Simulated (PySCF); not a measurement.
# 1,2-dimethylpropyl formate (C6H12O2): runs on many settings, part 2 of 2

PySCF 2.14.0. Atoms count from 0.

### Step 5. J couplings: PBE0/pcSseg-0

What the job is given:

```
{"job": {"kind": "j", "xc": "PBE0", "basis": "pcSseg-0"}, "charge": 0, "multiplicity": 1}
C     -1.446068     0.284735    -1.431069
C     -1.039789    -0.164718    -0.028148
C     -1.361308     0.924342     0.992556
C      0.449431    -0.543668    -0.008702
C      0.922077    -1.132967     1.316762
O      1.216857     0.641204    -0.304601
C      2.368387     0.478611    -0.916194
O      2.868895    -0.550580    -1.265065
H     -0.898398     1.181014    -1.712264
H     -1.236257    -0.493064    -2.162267
H     -2.509941     0.506539    -1.461592
H     -1.601180    -1.070826     0.224599
H     -2.398443     1.233957     0.889770
H     -1.213531     0.566484     2.007499
H     -0.722721     1.787960     0.828018
H      0.647224    -1.270626    -0.808112
H      0.893638    -0.381754     2.101287
H      1.944125    -1.490330     1.213662
H      0.285424    -1.967440     1.596186
H      2.826429     1.471804    -1.075361
```

Level: PBE0/pcSseg-0 indirect spin-spin coupling, non-relativistic, gas phase.

What it wrote:

```text
coarse grid: 16128 points
cycle   1  E = -384.8997573347  dE =  1.001e+00  |g| = 8.372e-01  |ddm| = 4.216e+00
cycle   2  E = -384.5788983410  dE =  3.209e-01  |g| = 1.557e+00  |ddm| = 2.201e+00
cycle   3  E = -385.0303345285  dE = -4.514e-01  |g| = 2.934e-01  |ddm| = 1.582e+00
cycle   4  E = -385.0466846500  dE = -1.635e-02  |g| = 6.198e-02  |ddm| = 3.082e-01
cycle   5  E = -385.0472543496  dE = -5.697e-04  |g| = 2.131e-02  |ddm| = 5.451e-02
cycle   6  E = -385.0473547504  dE = -1.004e-04  |g| = 3.628e-03  |ddm| = 1.976e-02
cycle   7  E = -385.0473575640  dE = -2.814e-06  |g| = 6.906e-04  |ddm| = 4.664e-03
final grid: 154128 points
cycle   8  E = -384.9817023922  dE = -4.228e-05  |g| = 7.832e-03  |ddm| = 3.486e-02
cycle   9  E = -384.9816957260  dE =  6.666e-06  |g| = 9.845e-03  |ddm| = 1.743e-02
cycle  10  E = -384.9817161886  dE = -2.046e-05  |g| = 1.333e-03  |ddm| = 9.906e-03
cycle  11  E = -384.9817165069  dE = -3.183e-07  |g| = 3.311e-04  |ddm| = 1.320e-03
cycle  12  E = -384.9817165214  dE = -1.451e-08  |g| = 1.662e-04  |ddm| = 3.906e-04
cycle  13  E = -384.9817165267  dE = -5.288e-09  |g| = 2.486e-05  |ddm| = 1.898e-04
cycle  14  E = -384.9817165268  dE = -1.426e-10  |g| = 6.267e-06  |ddm| = 3.995e-05
converged SCF energy = -384.9817165268

Indirect spin-spin couplings (Hz)
  i      j    bonds     total        FC       PSO       DSO        SD
  0 C    1 C    1     69.704    69.700    -0.236     0.241         -
  0 C    2 C    2     -1.761    -1.620    -0.157     0.016         -
  0 C    3 C    2     -4.021    -3.939    -0.139     0.056         -
  0 C    4 C    3      4.915     4.958     0.018    -0.061         -
  0 C    5 O    3     -1.891    -1.922     0.058    -0.027         -
  0 C    6 C    4     -0.278    -0.266     0.005    -0.016         -
  0 C    8 H    1    134.595   132.309     1.400     0.886         -
  0 C    9 H    1    132.367   130.009     1.518     0.841         -
  0 C   10 H    1    135.365   133.039     1.510     0.816         -
  0 C   11 H    2     -7.593    -7.606     0.072    -0.059         -
  0 C   12 H    3      3.191     3.113    -0.006     0.084         -
  0 C   13 H    3      9.852    10.091     0.171    -0.410         -
  0 C   14 H    3      1.931     1.911    -0.006     0.026         -
  0 C   15 H    3      3.266     3.099    -0.020     0.187         -
  0 C   16 H    4     -0.295    -0.162     0.124    -0.258         -
  0 C   17 H    4      0.361     0.503     0.146    -0.288         -
  1 C    2 C    1     69.827    69.857    -0.274     0.244         -
  1 C    3 C    1     80.493    80.902    -0.730     0.321         -
  1 C    4 C    2     -0.774    -0.657    -0.154     0.038         -
  1 C    5 O    2    -11.842   -11.762    -0.035    -0.044         -
  1 C    6 C    3      5.223     5.267     0.016    -0.059         -
  1 C    8 H    2     -7.911    -8.057     0.119     0.027         -
  1 C    9 H    2     -5.958    -6.036     0.090    -0.012         -
  1 C   10 H    2     -6.051    -6.156     0.127    -0.021         -
  1 C   11 H    1    133.443   130.820     1.366     1.257         -
  1 C   12 H    2     -6.047    -6.163     0.129    -0.013         -
  1 C   13 H    2     -6.193    -6.272     0.085    -0.006         -
  1 C   14 H    2     -8.027    -8.167     0.103     0.037         -
  1 C   15 H    2     -5.004    -5.104    -0.042     0.142         -
  1 C   16 H    3      1.874     1.849    -0.041     0.066         -
  1 C   17 H    3      8.106     8.311     0.130    -0.334         -
  1 C   18 H    3      1.865     1.746    -0.048     0.167         -
  1 C   19 H    4     -0.510    -0.344     0.117    -0.282         -
  2 C    3 C    2     -5.591    -5.586    -0.055     0.051         -
  2 C    4 C    3      2.631     2.657    -0.047     0.020         -
  2 C    5 O    3     -2.728    -2.769     0.072    -0.031         -
  2 C    6 C    4     -0.357    -0.321     0.017    -0.054         -
  2 C    7 O    5     -0.263    -0.318     0.021     0.033         -
  2 C    8 H    3      2.760     2.713    -0.019     0.066         -
  2 C    9 H    3      9.474     9.720     0.169    -0.415         -
  2 C   10 H    3      2.214     2.163     0.007     0.043         -
  2 C   11 H    2     -7.286    -7.312     0.086    -0.060         -
  2 C   12 H    1    134.977   132.609     1.537     0.831         -
  2 C   13 H    1    132.599   130.199     1.537     0.862         -
  2 C   14 H    1    135.726   133.445     1.382     0.898         -
  2 C   15 H    3      5.227     5.418     0.195    -0.385         -
  2 C   16 H    4      0.426     0.229    -0.080     0.277         -
  2 C   18 H    4     -0.165    -0.166     0.026    -0.025         -
  3 C    4 C    1     78.676    79.033    -0.629     0.272         -
  3 C    5 O    1     22.940    23.947    -0.818    -0.189         -
  3 C    6 C    2     -4.774    -4.413    -0.368     0.007         -
  3 C    7 O    3     -2.343    -2.858     0.531    -0.016         -
  3 C    8 H    3      2.519     2.452    -0.069     0.136         -
  3 C    9 H    3      2.686     2.599    -0.124     0.212         -
  3 C   10 H    3      9.670     9.850     0.140    -0.321         -
  3 C   11 H    2     -2.520    -2.723     0.001     0.203         -
  3 C   12 H    3      8.407     8.576     0.159    -0.328         -
  3 C   13 H    3      1.315     1.301    -0.106     0.120         -
  3 C   14 H    3      3.522     3.429    -0.070     0.163         -
  3 C   15 H    1    150.656   148.893     0.299     1.464         -
  3 C   16 H    2     -9.352    -9.420    -0.012     0.080         -
  3 C   17 H    2     -8.180    -8.158    -0.110     0.088         -
  3 C   18 H    2     -3.019    -3.172     0.065     0.089         -
  3 C   19 H    3      6.206     6.639     0.092    -0.524         -
  4 C    5 O    2     -3.758    -3.901     0.167    -0.024         -
  4 C    6 C    3      0.736     0.747    -0.002    -0.009         -
  4 C    7 O    4     -0.293    -0.456     0.165    -0.002         -
  4 C    8 H    4     -0.437    -0.302     0.127    -0.262         -
  4 C   10 H    4      0.721     0.864     0.148    -0.291         -
  4 C   11 H    3      1.680     1.556     0.005     0.119         -
  4 C   12 H    4      0.249     0.399     0.121    -0.271         -
  4 C   13 H    4      0.342     0.172    -0.109     0.280         -
  4 C   14 H    4     -0.179    -0.156     0.012    -0.035         -
  4 C   15 H    2     -5.587    -5.625     0.014     0.024         -
  4 C   16 H    1    136.122   133.781     1.439     0.902         -
  4 C   17 H    1    138.370   136.092     1.399     0.879         -
  4 C   18 H    1    133.294   130.927     1.511     0.856         -
  4 C   19 H    4     -0.585    -0.406     0.135    -0.314         -
  5 O    6 C    1     47.213    39.511     7.892    -0.190         -
  5 O    8 H    4     -0.152     0.065     0.042    -0.259         -
  5 O   11 H    3     -6.347    -6.455    -0.083     0.191         -
  5 O   15 H    2     -1.097    -0.679    -0.364    -0.054         -
  5 O   16 H    3     -1.887    -1.716    -0.061    -0.111         -
  5 O   17 H    3     -0.453    -0.425     0.013    -0.041         -
  5 O   18 H    3     -6.140    -6.329    -0.016     0.205         -
  5 O   19 H    2    -41.374   -42.217     0.810     0.033         -
  6 C    7 O    1     31.053    15.780    15.406    -0.134         -
  6 C    8 H    5      0.164     0.099    -0.045     0.110         -
  6 C   11 H    4      0.277     0.526     0.098    -0.347         -
  6 C   12 H    5     -0.229    -0.050     0.099    -0.278         -
  6 C   15 H    3      3.983     4.359    -0.569     0.193         -
  6 C   16 H    4     -0.322    -0.219     0.013    -0.115         -
  6 C   18 H    4     -0.528    -0.255     0.064    -0.337         -
  6 C   19 H    1    234.216   232.980    -0.132     1.368         -
  7 O   15 H    4      0.495     0.235     0.495    -0.235         -
  7 O   16 H    5      0.157     0.031     0.015     0.111         -
  7 O   19 H    2     -8.214   -10.404     1.846     0.344         -
  8 H    9 H    2    -13.233   -12.134     0.883    -1.982         -
  8 H   10 H    2    -13.497   -12.345     0.925    -2.077         -
  8 H   11 H    3      6.912     8.397     1.033    -2.518         -
  8 H   12 H    4     -0.375    -0.196     0.007    -0.186         -
  8 H   13 H    4     -1.083    -0.216     0.634    -1.500         -
  8 H   14 H    4      0.482    -0.250    -0.686     1.418         -
  8 H   15 H    4     -0.285    -0.212    -0.027    -0.046         -
  8 H   16 H    5     -0.435     0.024     0.371    -0.830         -
  8 H   17 H    5     -0.636    -0.033     0.491    -1.095         -
  8 H   18 H    5     -0.620     0.010     0.541    -1.170         -
  9 H   10 H    2    -13.470   -12.230     0.963    -2.203         -
  9 H   11 H    3      2.047     2.156    -0.037    -0.072         -
  9 H   12 H    4     -0.697     0.139     0.597    -1.433         -
  9 H   13 H    4      0.896     1.822     0.778    -1.704         -
  9 H   14 H    4     -1.128    -0.280     0.615    -1.463         -
  9 H   15 H    4      0.880    -0.253    -0.965     2.098         -
  9 H   16 H    5     -0.601     0.036     0.545    -1.182         -
  9 H   17 H    5     -0.425    -0.014     0.368    -0.779         -
  9 H   18 H    5     -0.205     0.033     0.212    -0.450         -
  9 H   19 H    6     -0.436    -0.009     0.237    -0.663         -
 10 H   11 H    3      2.390     2.543    -0.015    -0.139         -
 10 H   12 H    4      0.556    -0.228    -0.731     1.515         -
 10 H   13 H    4     -0.815    -0.034     0.551    -1.332         -
 10 H   14 H    4     -0.573    -0.193     0.181    -0.561         -
 10 H   15 H    4     -0.718    -0.052     0.530    -1.196         -
 10 H   16 H    5     -0.594    -0.043     0.500    -1.051         -
 10 H   17 H    5     -0.383     0.306     0.584    -1.272         -
 10 H   18 H    5     -0.415     0.014     0.395    -0.823         -
 10 H   19 H    6     -0.585    -0.034     0.373    -0.924         -
 11 H   12 H    3      1.533     1.789     0.074    -0.331         -
 11 H   13 H    3      2.910     2.923    -0.131     0.119         -
 11 H   14 H    3      6.698     8.173     1.031    -2.507         -
 11 H   15 H    3      1.425     1.223    -0.105     0.306         -
 11 H   16 H    4     -0.433    -0.148     0.148    -0.432         -
 11 H   17 H    4     -0.747    -0.083     0.510    -1.173         -
 11 H   18 H    4      0.933    -0.003    -0.846     1.781         -
 11 H   19 H    5     -0.185     0.672     0.621    -1.479         -
 12 H   13 H    2    -13.558   -12.366     0.946    -2.138         -
 12 H   14 H    2    -13.538   -12.394     0.915    -2.059         -
 12 H   15 H    4     -0.373     0.466     0.769    -1.608         -
 12 H   16 H    5     -0.515    -0.041     0.364    -0.837         -
 12 H   17 H    5     -0.895    -0.089     0.631    -1.437         -
 12 H   18 H    5     -0.448     0.028     0.357    -0.833         -
 12 H   19 H    6     -0.540    -0.029     0.348    -0.859         -
 13 H   14 H    2    -13.219   -12.125     0.874    -1.968         -
 13 H   15 H    4     -1.162    -0.354     0.644    -1.452         -
 13 H   16 H    5      1.234    -0.222    -1.146     2.602         -
 13 H   17 H    5     -0.516    -0.039     0.364    -0.841         -
 13 H   18 H    5      0.418    -0.002    -0.404     0.824         -
 13 H   19 H    6     -0.508    -0.012     0.309    -0.805         -
 14 H   15 H    4     -1.213    -0.368     0.652    -1.498         -
 14 H   16 H    5      0.495     0.029    -0.429     0.895         -
 14 H   17 H    5     -0.550     0.014     0.386    -0.950         -
 14 H   18 H    5     -0.539     0.045     0.418    -1.002         -
 15 H   16 H    3      6.218     7.644     0.962    -2.388         -
 15 H   17 H    3      3.853     3.649    -0.296     0.500         -
 15 H   18 H    3      0.913     0.987     0.000    -0.074         -
 15 H   19 H    4     -2.348    -1.058     0.609    -1.899         -
 16 H   17 H    2    -13.294   -12.236     0.891    -1.949         -
 16 H   18 H    2    -13.728   -12.568     0.927    -2.087         -
 16 H   19 H    5     -0.321     0.210     0.265    -0.796         -
 17 H   18 H    2    -13.999   -12.834     0.943    -2.109         -
 17 H   19 H    5     -0.489     0.138     0.303    -0.931         -
 18 H   19 H    5     -0.230     0.727     0.632    -1.589         -
```

Wall time 16 s (1 thread of Arm Neoverse V2, shared host); peak memory 0.63 GiB.

The basis is not made for couplings: without tight functions at the nuclei these values are rough.

A choice of the couplings up to four bonds, sorted by the number of bonds, with means over like pairs; isotopes 13C, 1H, 17O:

```csv
pair,bonds,J (Hz),Fermi contact (Hz),dihedral (°)
C6–H19,1,234.2,233.0,–
C3–H15,1,150.7,148.9,–
C4–H16,1,135.9,133.6,–
C2–H12,1,134.4,132.1,–
C0–H8,1,134.1,131.8,–
C1–H11,1,133.4,130.8,–
C1–C3,1,80.5,80.9,–
C3–C4,1,78.7,79.0,–
C1–C2,1,69.8,69.9,–
O5–H19,2,-41.4,-42.2,–
H16–H17,2,-13.7,-12.5,–
H12–H13,2,-13.4,-12.3,–
H8–H9,2,-13.4,-12.2,–
C1–O5,2,-11.8,-11.8,–
O7–H19,2,-8.2,-10.4,–
C0–H11,2,-7.6,-7.6,–
C2–H11,2,-7.3,-7.3,–
C3–H16,2,-6.9,-6.9,–
O5–H11,3,-6.3,-6.5,-179
C3–H19,3,6.2,6.6,180
C2–H15,3,5.2,5.4,-176
C1–C6,3,5.2,5.3,-150
C0–H12,3,5.0,5.0,–
C3–H8,3,5.0,5.0,–
C0–C4,3,4.9,5.0,-174
C2–H8,3,4.8,4.9,–
C3–H12,3,4.4,4.4,–
H15–H19,4,-2.3,-1.1,–
```

The spin-dipole term was not solved, so all couplings lack that part.

The response was solved for the nuclei of C, H alone, so couplings that need other nuclei can be missing.

Quadrupole couplings from the field gradients of the same density:

```csv
atom,isotope,eQq/h (MHz),η
O7,17O,10.4,0.20
O5,17O,-10.4,0.32
```

Joined with the shifts from before (PBE0/pcSseg-1, scaled to CDCl3), the couplings predict the line list below for 400 MHz.

1H NMR δ 7.81 (d, J = 2.3 Hz, 1H), 4.90 (m, 1H), 1.59 (m, 1H), 1.38 (d, J = 3.7 Hz, 3H), 1.13 (d, J = 3.7 Hz, 3H), 1.11 (d, J = 3.8 Hz, 3H).

### Step 6. NMR shieldings: HF/6-31++G**

Same as in step 5 but for these lines:

```diff
@@ -1,2 +1,2 @@
-{"job": {"kind": "j", "xc": "PBE0", "basis": "pcSseg-0"}, "charge": 0, "multiplicity": 1}
+{"job": {"kind": "nmr", "xc": "HF", "basis": "6-31++G**", "pop": false, "scf": {"aux": "def2-qzvpp-jkfit"}}, "charge": 0, "multiplicity": 1}
 C     -1.446068     0.284735    -1.431069
```

Level: GIAO HF/6-31++G** NMR shielding, non-relativistic, gas phase.

What it wrote:

```text
final grid: 154128 points
cycle   1  E = -383.7840142587  dE =  1.755e+00  |g| = 8.329e-01  |ddm| = 4.610e+00
cycle   2  E = -383.9026674954  dE = -1.187e-01  |g| = 5.361e-01  |ddm| = 2.286e+00
cycle   3  E = -383.9552846956  dE = -5.262e-02  |g| = 9.435e-02  |ddm| = 6.891e-01
cycle   4  E = -383.9577948591  dE = -2.510e-03  |g| = 3.957e-02  |ddm| = 3.893e-01
cycle   5  E = -383.9581620699  dE = -3.672e-04  |g| = 8.384e-03  |ddm| = 1.063e-01
cycle   6  E = -383.9582042702  dE = -4.220e-05  |g| = 4.436e-03  |ddm| = 3.620e-02
cycle   7  E = -383.9582179888  dE = -1.372e-05  |g| = 1.576e-03  |ddm| = 2.043e-02
cycle   8  E = -383.9582198507  dE = -1.862e-06  |g| = 4.274e-04  |ddm| = 8.852e-03
cycle   9  E = -383.9582199586  dE = -1.079e-07  |g| = 1.186e-04  |ddm| = 2.419e-03
cycle  10  E = -383.9582199648  dE = -6.190e-09  |g| = 2.732e-05  |ddm| = 5.528e-04
cycle  11  E = -383.9582199652  dE = -4.428e-10  |g| = 7.241e-06  |ddm| = 1.656e-04
converged SCF energy = -383.9582199652

GIAO shielding tensors (ppm)
atom      isotropic    diamagn.    paramagn.     s11        s22        s33       span
  0 C      182.111     244.469     -62.358    162.122    181.203    203.009     40.888
  1 C      171.896     241.810     -69.914    161.916    172.651    181.121     19.205
  2 C      187.968     245.302     -57.334    177.468    184.345    202.090     24.622
  3 C      136.232     242.546    -106.314    107.698    139.428    161.572     53.874
  4 C      183.348     244.865     -61.517    163.686    184.306    202.051     38.365
  5 O      173.432     401.782    -228.350     18.394    235.912    265.991    247.597
  6 C       44.452     238.455    -194.003    -52.820     80.081    106.095    158.915
  7 O      -40.773     389.359    -430.132   -318.286   -149.013    344.981    663.267
  8 H       31.069      30.887       0.182     26.849     30.388     35.970      9.122
  9 H       31.322      31.001       0.321     26.434     29.029     38.502     12.069
 10 H       31.347      30.937       0.410     26.418     28.931     38.692     12.273
 11 H       30.869      30.720       0.149     26.987     28.790     36.831      9.844
 12 H       31.495      31.109       0.386     26.431     29.291     38.763     12.332
 13 H       31.067      32.487      -1.419     25.487     30.010     37.705     12.218
 14 H       31.057      31.263      -0.206     26.364     30.341     36.466     10.103
 15 H       27.334      31.281      -3.947     24.830     27.115     30.058      5.228
 16 H       30.990      31.711      -0.721     26.602     30.387     35.980      9.378
 17 H       30.406      31.489      -1.083     24.874     29.533     36.812     11.938
 18 H       31.529      31.458       0.070     26.833     29.139     38.615     11.782
 19 H       24.186      26.855      -2.669     19.546     24.446     28.564      9.018
```

Run time: 14 s. Hardware: 1 thread of Arm Neoverse V2, shared host; peak memory 0.83 GiB.

This run: δ C6 159.1, C3 67.3, C1 31.6, C0 21.4, H19 8.12, H15 4.97 ppm.

### Step 7. Results

What follows sums up all 2 parts.

```
                                                              quantity                                    value
                                13C shifts against TMS (PBE0/pcSseg-1)  165.6, 75.7, 37.1, 22.7, 20.2, 16.0 ppm
1H shifts against TMS (PBE0/pcSseg-1, means over atoms taken as alike)   8.18, 5.08, 1.57, 1.36, 1.08, 1.07 ppm
                                17O shifts against H2O (PBE0/pcSseg-1)                         439.4, 230.0 ppm
                                 surface potential, least and greatest                       -1.63 V and 0.98 V
                                       lowest singlet (PBE0/def2-SVPD)              5.96 eV (208 nm), f = 0.002
                              brightest single state of those computed              state 4, 8.10 eV, f = 0.092
                                                        lowest triplet                                  5.37 eV
                         largest coupling of the table (PBE0/pcSseg-0)                 1J(C,H) C6–H19, 234.2 Hz
```

Single values in the summary come from the first run of each kind that ended normally (PBE0/pcSseg-1; PBE0/def2-SVPD; PBE0/pcSseg-0), which need not be the best level. At PBE0/pcSseg-1: The largest span, 691 ppm, is at O7, where the paramagnetic term is -506 ppm. The lowest singlet, at 5.96 eV, is HOMO→LUMO 0.97 and is weak; of the 6 states computed, the strongest absorption comes from state 4 at 8.10 eV. The lowest triplet lies 0.60 eV below the lowest singlet (triplets in Tamm-Dancoff, singlets in full TDDFT). Of the pairs tabulated at PBE0/pcSseg-0, C6–H19 couples most strongly (234.2 Hz; Fermi contact 233.0 Hz). Couplings across rotatable bonds belong to this one conformer; where others are populated, the observed values are averages. Couplings from bases without tight functions are rough.
